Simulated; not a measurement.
# Al3Ga: one candidate structure, part 2 of 2

Where does Al3Ga go from the start given, Ni3Sn (D0_19) type (P6_3/mmc, No. 194)?

DFT PBE, scalar-relativistic, plane waves, PAW.

**4. Relaxing cell and atoms**

input.yaml

```yaml
crystal:
  lattice:
    - [5.7740135022, 0.0, 0.0]
    - [-2.8870067511, 5.0004423747, 0.0]
    - [0.0, 0.0, 4.7464362519]
  atoms:
    - { symbol: Al, position: [0.8339914783, 0.6679829565, 0.25] }
    - { symbol: Al, position: [0.1660085217, 0.8339914783, 0.75] }
    - { symbol: Al, position: [0.3320170435, 0.1660085217, 0.25] }
    - { symbol: Al, position: [0.1660085217, 0.3320170435, 0.75] }
    - { symbol: Al, position: [0.8339914783, 0.1660085217, 0.25] }
    - { symbol: Al, position: [0.6679829565, 0.8339914783, 0.75] }
    - { symbol: Ga, position: [0.3333333333, 0.6666666667, 0.25] }
    - { symbol: Ga, position: [0.6666666667, 0.3333333333, 0.75] }
basis:
  ecutwfc: 420
kpoints:
  mp_grid: { grid: [6, 6, 8] }
hamiltonian:
  xc: pbe
scf:
  occupations: { method: gaussian, width: 0.1 }
output:
  forces: true
  stress: true
  eigenvalues: true
relax:
  adjacent_minimum: "off"
  f_tol: 0.01
  max_steps: 80
  cell: { stress_tol: 0.05 }
```

On the command line:

```sh
$ dft run input.yaml --threads 1 --pin off --max-ram 2560MiB --backend cpu --events-out ev --progress --plain --runs-dir out
```

Standard output, cut to the lines that bear on the results:

```text
Warning: RAYON_NUM_THREADS=1 ignored (pool sized by the plan → 1); use --threads N
[...]
Pseudopotentials: kind: paw
Pseudopotential: Al, paw, valence charge 3, recommended cutoff 420 eV (normal), Al.paw
Pseudopotential: Ga, paw, valence charge 13, recommended cutoff 420 eV (normal), Ga.paw
Functional definition: PBE
[...]
Crystal: 8 atoms, lattice volume = 137.042 Å³
Basis set: ecut = 420 eV, 2691 PW (Γ), exchange–correlation on 80×80×64 points (8 copies of the dense FFT grid, shifted against one another)
Bands: 30, of which v1, the nominal top of the filled ones, is band 22 counted from 1 (21 counted from 0)
Symmetry: 24 space group operations
Space group: P63/mmc (ITA 194), of the structure as read, at distance tolerance 5.2e-5 Å
k-points: 35 of 288
[...]
SCF iter   1: F=—  HF=-10790.598572 eV  |F-HF|=—  |Δ(HF+E_count)|=         —  Δρ=2.37e-3  dr2=8.72e-3  ethr=1.77e-3  ⟨swp⟩=6.2  Hψ=4801  notcnv=0  defer=2
[...]
  F+E_penalty+E_count = -10790.59758828 eV   max|allowed force component| = 9.733e-4 eV/Å   (the final SCF, on the basis selected at the relaxed cell)
  cell:  # Å, volume = 136.8502 Å³
    - [5.786792841141404, 5.7517816145900586e-34, -1.8693290247417695e-33]
    - [-2.893396420570702, 5.011509606866383, -3.3240131163911446e-19]
    - [-1.6548563084126236e-33, -3.1551641185300727e-19, 4.718879683802969]
  atoms:
    - { symbol: Al, position: [0.8343050700046332, 0.6686101400092663, 0.25] }
    - { symbol: Al, position: [0.1656949299953669, 0.8343050700046334, 0.7500000000000001] }
    - { symbol: Al, position: [0.3313898599907336, 0.1656949299953668, 0.25] }
    - { symbol: Al, position: [0.1656949299953668, 0.3313898599907336, 0.7500000000000001] }
    - { symbol: Al, position: [0.8343050700046332, 0.1656949299953668, 0.25] }
    - { symbol: Al, position: [0.6686101400092666, 0.8343050700046334, 0.7500000000000001] }
    - { symbol: Ga, position: [0.33333333333333337, 0.6666666666666667, 0.25] }
    - { symbol: Ga, position: [0.6666666666666667, 0.33333333333333337, 0.7500000000000001] }
```

Run time: 65 s. Hardware: 1 thread of Intel Xeon Platinum 8259CL at 2.50GHz (Skylake/Cascade Lake), shared host; peak memory 0.5 GiB.

Step by step:

| step | energy from step 1 (eV/cell) | largest force component (eV/Å) | pressure (GPa) | volume (Å³) |
| --- | --- | --- | --- | --- |
| 1 | 0.0000 | 0.0267 | -0.11 | 137.04 |
| 2 | -0.0026 | 0.0130 | 0.08 | 136.71 |
| 3 | -0.0030 | 0.0009 | 0.00 | 136.85 |
| 4 | -0.0029 | 0.0010 | 0.00 | 136.85 |

Step 1 is the start. Step 4 repeats the geometry before it on a plane-wave basis chosen anew for that cell, so its energy need not be comparable with the rows above.

|  | before | after | change |
| --- | --- | --- | --- |
| a (Å) | 5.774 | 5.787 | +0.2 % |
| b (Å) | 5.774 | 5.787 | +0.2 % |
| c (Å) | 4.746 | 4.719 | -0.6 % |
| volume (Å³/atom) | 17.13 | 17.11 | -0.1 % |
| shortest distance (Å) | 2.876 | 2.877 | 0.0 % |
| space group (0.01 Å) | P6_3/mmc | P6_3/mmc | same |

Forces and stress were held to the start's 24 operations: a distortion of lower symmetry was not tested.

**5. Changing settings: dispersion d4, dr2_threshold 1.0e-08**

input.yaml

```yaml
crystal:
  lattice:
    - [5.7867928411, 0.0, 0.0]
    - [-2.8933964206, 5.0115096069, 0.0]
    - [0.0, 0.0, 4.7188796838]
  atoms:
    - { symbol: Al, position: [0.83430507, 0.66861014, 0.25] }
    - { symbol: Al, position: [0.16569493, 0.83430507, 0.75] }
    - { symbol: Al, position: [0.33138986, 0.16569493, 0.25] }
    - { symbol: Al, position: [0.16569493, 0.33138986, 0.75] }
    - { symbol: Al, position: [0.83430507, 0.16569493, 0.25] }
    - { symbol: Al, position: [0.66861014, 0.83430507, 0.75] }
    - { symbol: Ga, position: [0.3333333333, 0.6666666667, 0.25] }
    - { symbol: Ga, position: [0.6666666667, 0.3333333333, 0.75] }
basis:
  ecutwfc: 420
kpoints:
  mp_grid: { grid: [6, 6, 8] }
hamiltonian:
  xc: pbe
  dispersion: d4
scf:
  occupations: { method: gaussian, width: 0.1 }
  convergence: { dr2_threshold: 1.0e-08 }
output:
  forces: true
  eigenvalues: true
  stress: true
```

On the command line:

```sh
$ dft run input.yaml --threads 1 --pin off --max-ram 2560MiB --backend cpu --events-out ev --progress --plain --runs-dir out
```

Standard output, cut to the lines that bear on the results:

```text
Warning: output.stress: scf.convergence.dr2_threshold = 1e-8 eV is looser than the 8e-10 eV advised for a printed stress (1e-10 eV for each atom of the cell: 8). What an SCF threshold leaves in a stress goes as its square root, and in the free energy as the threshold itself, and one [...]
Warning: RAYON_NUM_THREADS=1 ignored (pool sized by the plan → 1); use --threads N
[...]
[... 4 set-up lines as earlier in the session ...]
[...]
Crystal: 8 atoms, lattice volume = 136.850 Å³
Basis set: ecut = 420 eV, 2691 PW (Γ), exchange–correlation on 80×80×64 points (8 copies of the dense FFT grid, shifted against one another)
Bands: 30, of which v1, the nominal top of the filled ones, is band 22 counted from 1 (21 counted from 0)
[... 2 set-up lines as earlier in the session ...]
k-points: 35 of 288
[...]
SCF iter   7: F=-10793.604804 eV  HF=-10793.604804 eV  |F-HF|=7.42e-10  |Δ(HF+E_count)|=   3.24e-9  Δρ=7.27e-7  dr2=5.96e-10  ethr=2.27e-11  ⟨swp⟩=8.4  Hψ=3955  notcnv=0
[...]
SCF converged after 7 iterations
Free energy (F): -10793.604804 eV
[...]
E sigma→0 (E₀):  -10793.596264 eV
Entropy (-TS):   -0.017079 eV (-2.135 meV/atom)
Fermi energy:    8.470578 eV
[...]
--- Forces (eV/Å), atoms counted from 1 ---
  atom   1  Al    -0.00000000     0.00263614     0.00000000
  atom   2  Al    -0.00228297     0.00131807    -0.00000000
  atom   3  Al    -0.00228297    -0.00131807     0.00000000
  atom   4  Al     0.00000000    -0.00263614    -0.00000000
  atom   5  Al     0.00228297    -0.00131807     0.00000000
  atom   6  Al     0.00228297     0.00131807     0.00000000
  atom   7  Ga    -0.00000000     0.00000000     0.00000000
  atom   8  Ga     0.00000000    -0.00000000    -0.00000000
[...]
--- Stress (GPa, compression-positive) ---
       -3.382793       0.000000      -0.000000
        0.000000      -3.382793      -0.000000
       -0.000000      -0.000000      -3.395155
  P = ⅓ Tr σ = -3.3869 GPa (-33.869 kbar)
--- Band table (eV; the first three rows and the last of 35) ---
[...]
```

Wall time 10 s (1 thread of Intel Xeon Platinum 8259CL at 2.50GHz (Skylake/Cascade Lake), shared host); peak memory 0.48 GiB.

| run | ending | energy change | pressure (GPa) | gap (eV) | force (eV/Å) | cycles | time |
| --- | --- | --- | --- | --- | --- | --- | --- |
| step 4 | converged | 0 | 0.0 | 0.00 | 0.00 | - | 65 s |
| variant | converged | -375.9 meV/atom (offset of the dispersion model) | -3.4 | 0.00 | 0.00 | 7 | 10 s |

Changing the dispersion term and convergence setting moves the energy by -375.9 meV/atom, and the pressure goes from 0.0 to -3.4 GPa. The dispersion term adds attraction between atoms and pulls the pressure down.

**6. Results**

What follows sums up all 2 parts. Changes of volume or cell count from the first structure of part 1.

Formation energies count from the elements, computed with the same settings in runs not shown here.

```
                          quantity                                                                       value
                              cell  a = 5.787 Å, b = 5.787 Å, c = 4.719 Å, α = 90.00°, β = 90.00°, γ = 120.00°
                       space group                                                          P6_3/mmc (No. 194)
                            volume                                                               17.11 Å³/atom
                   gap on the mesh                                                                none (metal)
formation energy from the elements                                                              +0.059 eV/atom
```

What this shows: The space group stayed P6_3/mmc, and from the first guess the volume went from 16.16 to 17.11 Å³/atom. The formation energy of +0.06 eV/atom is positive, so the elements lie lower than this structure; another structure of the compound can lie lower.
